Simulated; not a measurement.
# MgSi3N: one candidate of a structure search

Aim: relax a trial structure of MgSi3N and see where it ends.

Method: DFT PBE, scalar-relativistic, plane waves, PAW.

## 1. Starting point

Symmetry: Pmmm, No. 47, orthorhombic system. Conventional cell: a = 3.883 Å, b = 4.008 Å, c = 4.219 Å, α = 90.00°, β = 90.00°, γ = 90.00°. Mg (site symmetry mmm) has 6 Si at 1.94 to 2.11 Å as nearest neighbours. Around Si (site symmetry mmm) lie 2 Mg at 1.94 Å. Si (site symmetry mmm) is surrounded by 2 Mg at 2.11 Å. Around Si (site symmetry mmm) lie 2 Mg at 2.00 Å. N (site symmetry mmm) is surrounded by 12 Si at 2.79 to 2.91 Å.

As a file:

```xyz
5
Lattice="3.8826 0.0000 0.0000 0.0000 4.0078 0.0000 0.0000 0.0000 4.2192" Properties=species:S:1:pos:R:3 pbc="T T T"
Mg    1.9413    2.0039    2.1096
Si    0.0000    2.0039    2.1096
Si    1.9413    2.0039    0.0000
Si    1.9413    0.0000    2.1096
N     0.0000    0.0000    0.0000
```

A structure generator made this guess: species swapped into a database cell of TiPbO3 (Pmmm, No. 47), with Mg on the Ti sites, N on the Pb sites and Si on the O sites. Lengths come from tabulated atomic sizes and are only a guess.

## 2. Probe: one point on a coarse mesh

Input file input.yaml:

```yaml
crystal:
  lattice:
    - [3.88255862, 0.0, 0.0]
    - [0.0, 4.00780244, 0.0]
    - [0.0, 0.0, 4.21921399]
  atoms:
    - { symbol: Mg, position: [0.5, 0.5, 0.5] }
    - { symbol: Si, position: [0.0, 0.5, 0.5] }
    - { symbol: Si, position: [0.5, 0.5, 0.0] }
    - { symbol: Si, position: [0.5, 0.0, 0.5] }
    - { symbol: "N", position: [0.0, 0.0, 0.0] }
basis:
  ecutwfc: 420
kpoints:
  mp_grid: { grid: [4, 4, 4] }
hamiltonian:
  xc: pbe
scf:
  occupations: { method: gaussian, width: 0.1 }
  lower_state_search: "off"
output:
  forces: true
  stress: true
  eigenvalues: true
```

Launch:

```console
$ dft run input.yaml --threads 1 --pin off --max-ram 2560MiB --backend cpu --events-out ev --progress --plain --runs-dir out
```

Log, cut to the lines that bear on the results:

```text
Warning: RAYON_NUM_THREADS=1 ignored (pool sized by the plan → 1); use --threads N
[...]
Pseudopotentials: kind: paw
Pseudopotential: Mg, paw, valence charge 10, recommended cutoff 420 eV (normal), Mg.paw
Pseudopotential: Si, paw, valence charge 4, recommended cutoff 420 eV (normal), Si.paw
Pseudopotential: N, paw, valence charge 5, recommended cutoff 420 eV (normal), N.paw
Functional definition: PBE
[...]
Crystal: 5 atoms, lattice volume = 65.653 Å³
Basis set: ecut = 420 eV, 1283 PW (Γ), exchange–correlation on 54×54×60 points (8 copies of the dense FFT grid, shifted against one another)
Bands: 19, of which v1, the nominal top of the filled ones, is band 14 counted from 1 (13 counted from 0)
Symmetry: 8 space group operations
[...]
Fermi energy:    9.612254 eV
[...]
--- Forces (eV/Å), atoms counted from 1 ---
  atom   1  Mg     0.00000000     0.00000000     0.00000000
  atom   2  Si     0.00000000     0.00000000     0.00000000
  atom   3  Si     0.00000000     0.00000000     0.00000000
  atom   4  Si     0.00000000     0.00000000     0.00000000
  atom   5  N      0.00000000     0.00000000     0.00000000
[...]
--- Stress (GPa, compression-positive) ---
       70.756321       0.000000       0.000000
        0.000000      61.892927       0.000000
        0.000000       0.000000      46.061101
  P = ⅓ Tr σ = 59.5701 GPa (595.701 kbar)
--- Band table (eV; the first three rows and the last of 27) ---
  k-point 0: bands = ["-66.0366", "-32.9404", "-32.8302", "-32.7077", "-4.7763", "-0.9270", "4.0655", "4.3290", "4.5417", "4.9086", "5.0274", "9.1176", "9.2103", "9.2861", "12.5300", "12.7622", "12.8059", "13.2850", "13.4773"]
[...]
```

Run time: 2.3 s. Hardware: 1 thread of Intel Xeon at 2.70GHz, shared host; peak memory 0.35 GiB.

Read-out: pressure 59.6 GPa, largest force 0.00 eV/Å, gap on this mesh none (metal). A cheap, loose relaxation comes first.

## 3. Spin check on a coarse mesh

Edit input.yaml of step 2 so:

```diff
@@ -10,3 +10,3 @@
     - { symbol: Si, position: [0.5, 0.0, 0.5] }
-    - { symbol: "N", position: [0.0, 0.0, 0.0] }
+    - { symbol: "N", position: [0.0, 0.0, 0.0], spin: 1.0 }
 basis:
@@ -24 +24,4 @@
   eigenvalues: true
+  populations: true
+magnetization:
+  spin_polarized: true
```

Launch:

```console
$ dft run input.yaml --threads 1 --pin off --max-ram 2560MiB --backend cpu --events-out ev --progress --plain --runs-dir out
```

Log, cut to the lines that bear on the results:

```text
[...]
SCF converged after 19 iterations
Magnetization: -0.0000 μB (13.5000 up, 13.5000 down)
Absolute magnetization: 0.0000 μB (∫|ρ↑−ρ↓|, with the PAW one-centre terms)
Spin contamination: 0.0000 ħ² per cell (⟨S²⟩ above its minimum at these occupations)
[...]
  k-point 0 ↑: bands = ["-66.0365", "-32.9403", "-32.8301", "-32.7076", "-4.7763", "-0.9271", "4.0655", "4.3291", "4.5417", "4.9087", "5.0275", "9.1175", "9.2102", "9.2860", "12.5301", "12.7622", "12.8059", "13.2851", "13.4774"]
[...]
--- Löwdin populations: 5 sites ---
  site symbol       q [e]    m [muB]
     0     Mg      8.4680    -0.0000
     1     Si      4.1773     0.0000
     2     Si      4.1312     0.0000
     3     Si      4.1622    -0.0000
     4      N      5.6149    -0.0000
  spilling = 0.016532 (of n_electrons = 27.000000)
```

It took 7.9 s on 1 thread of Intel Xeon at 2.70GHz, shared host; peak memory 0.38 GiB.

Site by site:

| atom | Löwdin electrons |
| --- | --- |
| Mg1 | 8.47 |
| Si2 | 4.18 |
| Si3 | 4.13 |
| Si4 | 4.16 |
| N5 | 5.62 |

The Löwdin counts miss 0.45 of the 27 electrons, which the atomic orbitals do not span, so they are no charges.

The same cell is solved with trial moments on N. The largest site moment that stays is 0.00 μB and the cell's total 0.00 μB. The workflow keeps spin only above 0.25 μB on a site, so the next run goes without spin.

## 4. Coarse relaxation

Edit input.yaml of step 3 so:

```diff
@@ -10,3 +10,3 @@
     - { symbol: Si, position: [0.5, 0.0, 0.5] }
-    - { symbol: "N", position: [0.0, 0.0, 0.0], spin: 1.0 }
+    - { symbol: "N", position: [0.0, 0.0, 0.0] }
 basis:
@@ -24,4 +24,6 @@
   eigenvalues: true
-  populations: true
-magnetization:
-  spin_polarized: true
+relax:
+  adjacent_minimum: "off"
+  f_tol: 0.04
+  max_steps: 70
+  cell: { stress_tol: 0.4 }
```

Launch:

```console
$ dft run input.yaml --threads 1 --pin off --max-ram 2560MiB --backend cpu --events-out ev --progress --plain --runs-dir out
```

Log:

```text
Warning: RAYON_NUM_THREADS=1 ignored (pool sized by the plan → 1); use --threads N
Engine: dft, x86_64-unknown-linux-gnu
Pseudopotentials: kind: paw
Pseudopotential: Mg, paw, valence charge 10, recommended cutoff 420 eV (normal), Mg.paw
Pseudopotential: Si, paw, valence charge 4, recommended cutoff 420 eV (normal), Si.paw
Pseudopotential: N, paw, valence charge 5, recommended cutoff 420 eV (normal), N.paw
Functional definition: PBE
  parameter kappa = 0.804
  parameter beta = 0.06672455060314922
  exchange = pbe_x(kappa = kappa, mu = beta*pi^2/3)
  correlation = pbe_c(beta = beta)
Crystal: 5 atoms, lattice volume = 65.653 Å³
Basis set: ecut = 420 eV, 1283 PW (Γ), exchange–correlation on 54×54×60 points (8 copies of the dense FFT grid, shifted against one another)
Bands: 19, of which v1, the nominal top of the filled ones, is band 14 counted from 1 (13 counted from 0)
Symmetry: 8 space group operations
Space group: Pmmm (ITA 47), of the structure as read, at distance tolerance 4.0e-5 Å
k-points: 27 of 64
Non-local potential: Mg, projectors of the file, l = 0: 3, l = 1: 2, l = 2: 1
Non-local potential: Si, projectors of the file, l = 0: 2, l = 1: 2, l = 2: 2
Non-local potential: N, projectors of the file, l = 0: 2, l = 1: 2, l = 2: 1
PAW form: soft (Blöchl's): semilocal exchange-correlation on the pseudo side does not see the compensation charge
PAW one-centre angular grid: Mg, 110 points (default); XC on 64 Gauss nodes
PAW one-centre angular grid: Si, 110 points (default); XC on 64 Gauss nodes
PAW one-centre angular grid: N, 110 points (default); XC on 64 Gauss nodes
Initial density: superposition of atomic densities (neutral atoms: chi_scale 0, normalization atom), corrected by the library's trained network
Initial wavefunctions: pseudopotential atomic-orbital guess
Functional: x = pbe(κ = 0.804, μ = 0.2195149727645171), c = pbe(β = 0.06672455060314922)
SCF iter   1: F=—  HF=-4198.454413 eV  |F-HF|=—  |Δ(HF+E_count)|=         —  Δρ=6.88e-3  dr2=5.99e-2  ethr=1.77e-3  ⟨swp⟩=5.9  Hψ=2784  notcnv=0
preconditioner: auto → Kerker (q_TF=auto, 2.353 Å⁻¹)  [metal: Δε(μ)=0.039 eV  Ē_g=7.828 eV  σ=0.100 eV  W_gap=0.21  n_scr=18 (ndim 8)  ℏωp=20.0 eV  f_vac=0.000  D(μ)=2.16/eV (n_scr^D=18)]
SCF iter   2: F=—  HF=-4198.444613 eV  |F-HF|=—  |Δ(HF+E_count)|=   9.80e-3  Δρ=4.49e-3  dr2=2.89e-2  ethr=2.22e-4  ⟨swp⟩=1.1  Hψ=733  notcnv=0
SCF iter   3: F=—  HF=-4198.436895 eV  |F-HF|=—  |Δ(HF+E_count)|=   7.72e-3  Δρ=1.63e-3  dr2=2.31e-3  ethr=1.07e-4  ⟨swp⟩=2.0  Hψ=708  notcnv=0
SCF iter   4: F=—  HF=-4198.436717 eV  |F-HF|=—  |Δ(HF+E_count)|=   1.78e-4  Δρ=5.71e-4  dr2=2.57e-4  ethr=8.54e-6  ⟨swp⟩=1.3  Hψ=497  notcnv=0
SCF iter   5: F=—  HF=-4198.436703 eV  |F-HF|=—  |Δ(HF+E_count)|=   1.43e-5  Δρ=6.25e-5  dr2=2.64e-6  ethr=9.53e-7  ⟨swp⟩=2.0  Hψ=614  notcnv=0
SCF iter   6: F=—  HF=-4198.436685 eV  |F-HF|=—  |Δ(HF+E_count)|=   1.81e-5  Δρ=1.44e-5  dr2=1.75e-7  ethr=9.76e-9  ⟨swp⟩=2.5  Hψ=833  notcnv=0
SCF iter   7: F=-4198.436685 eV  HF=-4198.436685 eV  |F-HF|=3.52e-8  |Δ(HF+E_count)|=   2.57e-8  Δρ=6.03e-6  dr2=4.16e-8  ethr=3.70e-10  ⟨swp⟩=7.5  Hψ=2142  notcnv=0
SCF 1 converged in 7 iterations: F = -4198.436685 eV  dr2 = 4.16e-8
relax step   1: F+E_penalty+E_count = -4198.43668452 eV  Δ(F+E_penalty+E_count) = +0.000e0 eV  max|allowed force component| = 8.109e-29 eV/Å  Δτ_max = 0.0000 Å  P = +59.570 GPa  Ω = 65.653 Å³  (7 SCF iters, dr2 threshold 1.00e-7 eV, accepted)
Crystal: 5 atoms, lattice volume = 74.340 Å³
Basis set: ecut = 420 eV, 1419 PW (Γ), exchange–correlation on 54×54×60 points (8 copies of the dense FFT grid, shifted against one another)
Initial density: handed on by an earlier stage of this run
Initial wavefunctions: those handed on with the density
SCF iter   1: F=—  HF=-4201.154705 eV  |F-HF|=—  |Δ(HF+E_count)|=         —  Δρ=2.56e-2  dr2=1.16e0  ethr=3.10e-3  ⟨swp⟩=5.7  Hψ=2387  notcnv=0
preconditioner: auto → Kerker (q_TF=auto, 2.305 Å⁻¹)  [metal: Δε(μ)=0.051 eV  Ē_g=7.338 eV  σ=0.100 eV  W_gap=0.27  n_scr=18 (ndim 8)  ℏωp=18.8 eV  f_vac=0.000  D(μ)=3.03/eV (n_scr^D=26)]
SCF iter   2: F=—  HF=-4201.047216 eV  |F-HF|=—  |Δ(HF+E_count)|=   1.07e-1  Δρ=1.20e-2  dr2=3.05e-1  ethr=3.10e-3  ⟨swp⟩=1.0  Hψ=729  notcnv=0
SCF iter   3: F=—  HF=-4201.002763 eV  |F-HF|=—  |Δ(HF+E_count)|=   4.45e-2  Δρ=2.14e-3  dr2=5.85e-3  ethr=1.13e-3  ⟨swp⟩=1.8  Hψ=532  notcnv=0
SCF iter   4: F=—  HF=-4201.001823 eV  |F-HF|=—  |Δ(HF+E_count)|=   9.40e-4  Δρ=7.75e-4  dr2=3.73e-4  ethr=2.17e-5  ⟨swp⟩=2.2  Hψ=825  notcnv=0  defer=12
SCF iter   5: F=—  HF=-4201.001776 eV  |F-HF|=—  |Δ(HF+E_count)|=   4.61e-5  Δρ=2.83e-4  dr2=3.90e-5  ethr=1.38e-6  ⟨swp⟩=2.9  Hψ=855  notcnv=0  defer=18
SCF iter   6: F=—  HF=-4201.001789 eV  |F-HF|=—  |Δ(HF+E_count)|=   1.24e-5  Δρ=6.88e-5  dr2=2.57e-6  ethr=1.44e-7  ⟨swp⟩=2.6  Hψ=858  notcnv=0  defer=18
SCF iter   7: F=-4201.001789 eV  HF=-4201.001789 eV  |F-HF|=7.70e-8  |Δ(HF+E_count)|=   2.27e-9  Δρ=1.81e-5  dr2=2.56e-7  ethr=1.85e-9  ⟨swp⟩=7.8  Hψ=2531  notcnv=0
SCF 2 converged in 7 iterations: F = -4201.001789 eV  dr2 = 2.56e-7
relax step   2: F+E_penalty+E_count = -4201.00178895 eV  Δ(F+E_penalty+E_count) = -2.565e0 eV  max|allowed force component| = 5.916e-31 eV/Å  Δτ_max = 0.0000 Å  P = +34.939 GPa  Ω = 74.340 Å³  energy of the carried Pulay correction = -8.190e-3 eV  (7 SCF iters, dr2 threshold 5.00e-7 eV, accepted)
Crystal: 5 atoms, lattice volume = 83.693 Å³
Basis set: ecut = 420 eV, 1631 PW (Γ), exchange–correlation on 54×54×60 points (8 copies of the dense FFT grid, shifted against one another)
SCF iter   1: F=—  HF=-4202.673496 eV  |F-HF|=—  |Δ(HF+E_count)|=         —  Δρ=2.17e-2  dr2=9.81e-1  ethr=3.10e-3  ⟨swp⟩=5.7  Hψ=2391  notcnv=0
preconditioner: auto → Kerker (q_TF=auto, 2.259 Å⁻¹)  [metal: Δε(μ)=0.027 eV  Ē_g=6.871 eV  σ=0.100 eV  W_gap=0.15  n_scr=18 (ndim 8)  ℏωp=17.7 eV  f_vac=0.000  D(μ)=2.76/eV (n_scr^D=18)]
SCF iter   2: F=—  HF=-4202.590139 eV  |F-HF|=—  |Δ(HF+E_count)|=   8.34e-2  Δρ=1.02e-2  dr2=2.53e-1  ethr=3.10e-3  ⟨swp⟩=1.0  Hψ=729  notcnv=0  defer=1
SCF iter   3: F=—  HF=-4202.557856 eV  |F-HF|=—  |Δ(HF+E_count)|=   3.23e-2  Δρ=2.09e-3  dr2=4.57e-3  ethr=9.36e-4  ⟨swp⟩=1.4  Hψ=501  notcnv=0  defer=1
SCF iter   4: F=—  HF=-4202.557419 eV  |F-HF|=—  |Δ(HF+E_count)|=   4.37e-4  Δρ=7.51e-4  dr2=4.14e-4  ethr=1.69e-5  ⟨swp⟩=2.0  Hψ=881  notcnv=0  defer=1
SCF iter   5: F=—  HF=-4202.557263 eV  |F-HF|=—  |Δ(HF+E_count)|=   1.56e-4  Δρ=3.05e-4  dr2=6.58e-5  ethr=1.53e-6  ⟨swp⟩=2.9  Hψ=866  notcnv=0  defer=10
SCF iter   6: F=—  HF=-4202.557280 eV  |F-HF|=—  |Δ(HF+E_count)|=   1.76e-5  Δρ=7.67e-5  dr2=4.91e-6  ethr=2.44e-7  ⟨swp⟩=2.7  Hψ=863  notcnv=0  defer=11
SCF iter   7: F=-4202.557281 eV  HF=-4202.557281 eV  |F-HF|=8.27e-8  |Δ(HF+E_count)|=   4.17e-7  Δρ=1.70e-5  dr2=2.21e-7  ethr=1.85e-9  ⟨swp⟩=8.4  Hψ=2469  notcnv=0
SCF 3 converged in 7 iterations: F = -4202.557281 eV  dr2 = 2.21e-7
relax step   3: F+E_penalty+E_count = -4202.55728095 eV  Δ(F+E_penalty+E_count) = -1.555e0 eV  max|allowed force component| = 2.564e-31 eV/Å  Δτ_max = 0.0000 Å  P = +18.741 GPa  Ω = 83.693 Å³  energy of the carried Pulay correction = -1.595e-2 eV  (7 SCF iters, dr2 threshold 5.00e-7 eV, accepted)
[... 11 lines left out ...]
relax step   4: F+E_penalty+E_count = -4203.37485942 eV  Δ(F+E_penalty+E_count) = -8.176e-1 eV  max|allowed force component| = 8.086e-29 eV/Å  Δτ_max = 0.0000 Å  P = +7.867 GPa  Ω = 93.758 Å³  energy of the carried Pulay correction = -2.331e-2 eV  (7 SCF iters, dr2 threshold 5.00e-7 eV, accepted)
[... 14 lines left out ...]
relax step   5: F+E_penalty+E_count = -4203.62688102 eV  Δ(F+E_penalty+E_count) = -2.520e-1 eV  max|allowed force component| = 1.010e-29 eV/Å  Δτ_max = 0.0000 Å  P = +2.146 GPa  Ω = 101.416 Å³  energy of the carried Pulay correction = -2.820e-2 eV  (8 SCF iters, dr2 threshold 5.00e-7 eV, accepted)
[... 12 lines left out ...]
relax step   6: F+E_penalty+E_count = -4203.64918089 eV  Δ(F+E_penalty+E_count) = -2.230e-2 eV  max|allowed force component| = 6.508e-31 eV/Å  Δτ_max = 0.0000 Å  P = -0.210 GPa  Ω = 105.479 Å³  energy of the carried Pulay correction = -3.073e-2 eV  (7 SCF iters, dr2 threshold 5.00e-7 eV, accepted)
[... 13 lines left out ...]
relax step   7: F+E_penalty+E_count = -4203.91923710 eV  Δ(F+E_penalty+E_count) = -2.701e-1 eV  max|allowed force component| = 1.010e-29 eV/Å  Δτ_max = 0.0000 Å  P = +2.070 GPa  Ω = 105.479 Å³  stress off target by 2.52e0 GPa  SCF on the basis re-selected at this cell (its energy is not comparable with the rows above)  (8 SCF iters)
[... 15 lines left out ...]
relax step   8: F+E_penalty+E_count = -4203.94945288 eV  Δ(F+E_penalty+E_count) = -3.022e-2 eV  max|allowed force component| = 9.979e-30 eV/Å  Δτ_max = 0.0000 Å  P = +0.170 GPa  Ω = 110.141 Å³  energy of the carried Pulay correction = -2.996e-3 eV  (8 SCF iters, dr2 threshold 5.00e-7 eV, accepted)
Basis set: ecut = 420 eV, 2109 PW (Γ), exchange–correlation on 72×72×72 points (8 copies of the dense FFT grid, shifted against one another)
iter 1 solved again at ethr=2.95e-6 eV; its pass at ethr=3.10e-3 eV (dr2=7.96e-4 eV) is discarded
SCF iter   1: F=—  HF=-4203.952395 eV  |F-HF|=—  |Δ(HF+E_count)|=         —  Δρ=1.18e-4  dr2=9.49e-6  ethr=2.95e-6  ⟨swp⟩=2.4  Hψ=3866  notcnv=0
preconditioner: auto → Resta (q_TF=auto, 2.158 Å⁻¹)  ε∞=7.8  [insulator: Δε(μ)=0.188 eV  Ē_g=5.902 eV  σ=0.100 eV  W_gap=0.58  n_scr=18 (ndim 8)  ℏωp=15.4 eV  f_vac=0.000  D(μ)=6.32/eV (n_scr^D=80)  ε∞_Penn≈7.8]
SCF iter   2: F=—  HF=-4203.952437 eV  |F-HF|=—  |Δ(HF+E_count)|=   4.24e-5  Δρ=5.43e-5  dr2=1.36e-6  ethr=3.51e-8  ⟨swp⟩=2.5  Hψ=794  notcnv=0
SCF iter   3: F=—  HF=-4203.952441 eV  |F-HF|=—  |Δ(HF+E_count)|=   4.07e-6  Δρ=5.79e-6  dr2=6.84e-9  ethr=5.03e-9  ⟨swp⟩=2.0  Hψ=764  notcnv=0
iter 4 did not close the SCF: its close was put off for the readings that it lacked (scf_convergence_deferred on its scf_iter line)
SCF iter   4: F=-4203.952441 eV  HF=-4203.952441 eV  |F-HF|=6.89e-10  |Δ(HF+E_count)|=   6.97e-8  Δρ=9.71e-7  dr2=7.33e-10  ethr=2.53e-11  ⟨swp⟩=2.0  Hψ=884  notcnv=0
iter 5 did not close the SCF: its close was put off for the readings that it lacked (scf_convergence_deferred on its scf_iter line)
SCF iter   5: F=-4203.952441 eV  HF=-4203.952441 eV  |F-HF|=3.55e-11  |Δ(HF+E_count)|=   1.01e-9  Δρ=2.27e-7  dr2=5.37e-11  ethr=2.71e-12  ⟨swp⟩=2.0  Hψ=779  notcnv=0
SCF iter   6: F=-4203.952441 eV  HF=-4203.952441 eV  |F-HF|=0.00e0  |Δ(HF+E_count)|=  4.27e-11  Δρ=6.35e-8  dr2=4.11e-12  ethr=1.00e-12  ⟨swp⟩=2.1  Hψ=1413  notcnv=0
SCF 9 converged in 6 iterations: F = -4203.952441 eV  dr2 = 4.11e-12
relax step   9: F+E_penalty+E_count = -4203.95244124 eV  Δ(F+E_penalty+E_count) = -2.988e-3 eV  max|allowed force component| = 1.026e-29 eV/Å  Δτ_max = 0.0000 Å  P = +0.172 GPa  Ω = 110.141 Å³  stress off target by 2.54e-1 GPa  SCF on the basis re-selected at this cell (its energy is not comparable with the rows above)  (6 SCF iters)
basis re-selected at this cell: Δ(F+E_penalty+E_count) = -2.988e-3 eV, ΔP = +0.002 GPa vs the last step (what re-selecting the basis moved, of the pressure what is left beyond the Pulay correction that the steps carried, after the strain that the cell walked since its last selection, with what the two solves' SCF thresholds leave and, on support functions, any second-order correction that the steps lacked; it is no measure of the basis error at this ecutwfc). The dense FFT grid was sized anew with the basis: this SCF ran on 36×36×36 points, the steps before it on 32×32×32, so part of this shift can come from that change (see relax.cell in the input reference). This SCF's stress stands 2.54e-1 GPa from its target on what of the cell is left free (relax.cell.stress_tol is 4.00e-1 GPa) and its largest allowed force component is 1.03e-29 eV/Å (relax.f_tol is 4.00e-2 eV/Å): within both
SCF converged after 6 iterations
Free energy (F): -4203.952441 eV
Harris-Foulkes:  -4203.952441 eV  (|F-HF|=0.00e0)
Internal energy: -4203.920854 eV  (E = F + TS)
E sigma→0 (E₀):  -4203.936648 eV
Entropy (-TS):   -0.031587 eV (-6.317 meV/atom)
Fermi energy:    3.785005 eV
--- Per-component energies (eV) ---
  E_band       = -378.343754
  E_kinetic    = 299.960908
  E_local      = -2282.395700  (includes V_loc(G=0)·N_el)
  E_nonlocal   = 222.059440
  E_hartree    = 833.530083
  E_xc         = -245.238341
  E_vxc        = -240.800658  (∫ρ·V_xc dr)
  E_paw        = -1950.550670  (= ΣΔE_a)
  E_vpaw       = -44.228025  (= ΣTr[D̂ρ^β])
  E_aug_tail   = 0.000103  (compensation charges beyond the density's cutoff)
  E_ewald      = -1081.286677
  E_smearing   = -0.031587  (= −TS)
  E_closure    = 0.000000  (closes the sum)
  Σ components = -4203.952441   (vs F -4203.952441, Δ=0.00e0)
--- Forces (eV/Å), atoms counted from 1 ---
  atom   1  Mg    -0.00000000     0.00000000     0.00000000
  atom   2  Si     0.00000000     0.00000000     0.00000000
  atom   3  Si     0.00000000     0.00000000     0.00000000
  atom   4  Si     0.00000000     0.00000000     0.00000000
  atom   5  N      0.00000000     0.00000000     0.00000000
  max |Σ_I F_I| component: 1.18e-29 eV/Å
--- Stress (GPa, compression-positive) ---
        0.254000       0.000000       0.000000
        0.000000       0.174121       0.000000
        0.000000       0.000000       0.087413
  P = ⅓ Tr σ = 0.1718 GPa (1.718 kbar)
--- Band table (eV; the first three rows and the last of 27) ---
  k-point 0: bands = ["-70.9328", "-37.6947", "-37.6940", "-37.6933", "-7.9673", "-5.4589", "-1.5420", "-1.5343", "0.7691", "0.7740", "0.7785", "3.7612", "3.7621", "3.7631", "5.8551", "5.8560", "5.8568", "6.9287", "7.4859"]
  k-point 1: bands = ["-70.9328", "-37.6947", "-37.6940", "-37.6935", "-7.8952", "-5.3083", "-2.5747", "-1.4606", "1.0561", "1.0606", "2.0991", "3.3919", "3.4076", "3.4096", "5.1565", "5.2823", "5.2833", "6.4520", "6.8753"]
  k-point 2: bands = ["-70.9328", "-37.6947", "-37.6940", "-37.6938", "-7.8200", "-5.0756", "-3.3622", "-1.3815", "1.5421", "1.5464", "2.7043", "2.7083", "2.8584", "3.9919", "4.6287", "4.9346", "5.1327", "5.1348", "6.5321"]
  k-point 26: bands = ["-70.9328", "-37.6952", "-37.6945", "-37.6938", "-7.7226", "-3.0785", "-3.0748", "-3.0706", "-1.6220", "0.9891", "0.9920", "0.9946", "4.8931", "4.8986", "4.9036", "6.1066", "6.1177", "8.2755", "8.2826"]
--- Relaxed structure (7 steps of the walk, 7 accepted, 2 SCFs on fresh bases) ---
  F+E_penalty+E_count = -4203.95244124 eV   max|allowed force component| = 1.026e-29 eV/Å   (the final SCF, on the basis selected at the relaxed cell)
  cell:  # Å, volume = 110.1407 Å³
    - [4.788446248732423, 0.0, 0.0]
    - [0.0, 4.793327256205716, 0.0]
    - [0.0, 0.0, 4.7986187051014895]
  atoms:
    - { symbol: Mg, position: [0.5, 0.5, 0.5] }
    - { symbol: Si, position: [1.9845012131906457e-34, 0.5, 0.5] }
    - { symbol: Si, position: [0.5, 0.5, 0.0] }
    - { symbol: Si, position: [0.5, 0.0, 0.5] }
    - { symbol: N, position: [1.9842590029440793e-34, 0.0, 0.0] }
```

Wall time 22 s (1 thread of Intel Xeon at 2.70GHz, shared host); peak memory 0.4 GiB.

Step by step:

| step | energy from step 1 (eV/cell) | largest force component (eV/Å) | pressure (GPa) | volume (Å³) |
| --- | --- | --- | --- | --- |
| 1 | 0.0000 | 0.0000 | 59.57 | 65.65 |
| 2 | -2.5651 | 0.0000 | 34.94 | 74.34 |
| 3 | -4.1206 | 0.0000 | 18.74 | 83.69 |
| 4 | -4.9382 | 0.0000 | 7.87 | 93.76 |
| 5 | -5.1902 | 0.0000 | 2.15 | 101.42 |
| 6 | -5.2125 | 0.0000 | -0.21 | 105.48 |
| 7 | -5.4826 | 0.0000 | 2.07 | 105.48 |
| 8 | -5.5128 | 0.0000 | 0.17 | 110.14 |
| 9 | -5.5158 | 0.0000 | 0.17 | 110.14 |

Step 1 is the start. Steps 7, 9 each repeat the geometry before them on a plane-wave basis chosen anew, so the energy can jump there without any move.

|  | before | after | change |
| --- | --- | --- | --- |
| a (Å) | 3.883 | 4.788 | +23.3 % |
| b (Å) | 4.008 | 4.793 | +19.6 % |
| c (Å) | 4.219 | 4.799 | +13.7 % |
| volume (Å³/atom) | 13.13 | 22.03 | +67.8 % |
| shortest distance (Å) | 1.941 | 2.394 | +23.3 % |
| space group (0.01 Å) | Pmmm | P4/mmm | changed |

The run keeps the 8 symmetry operations of the start, so it could not have lowered the symmetry.

(Part 1 of 4 ends here.)
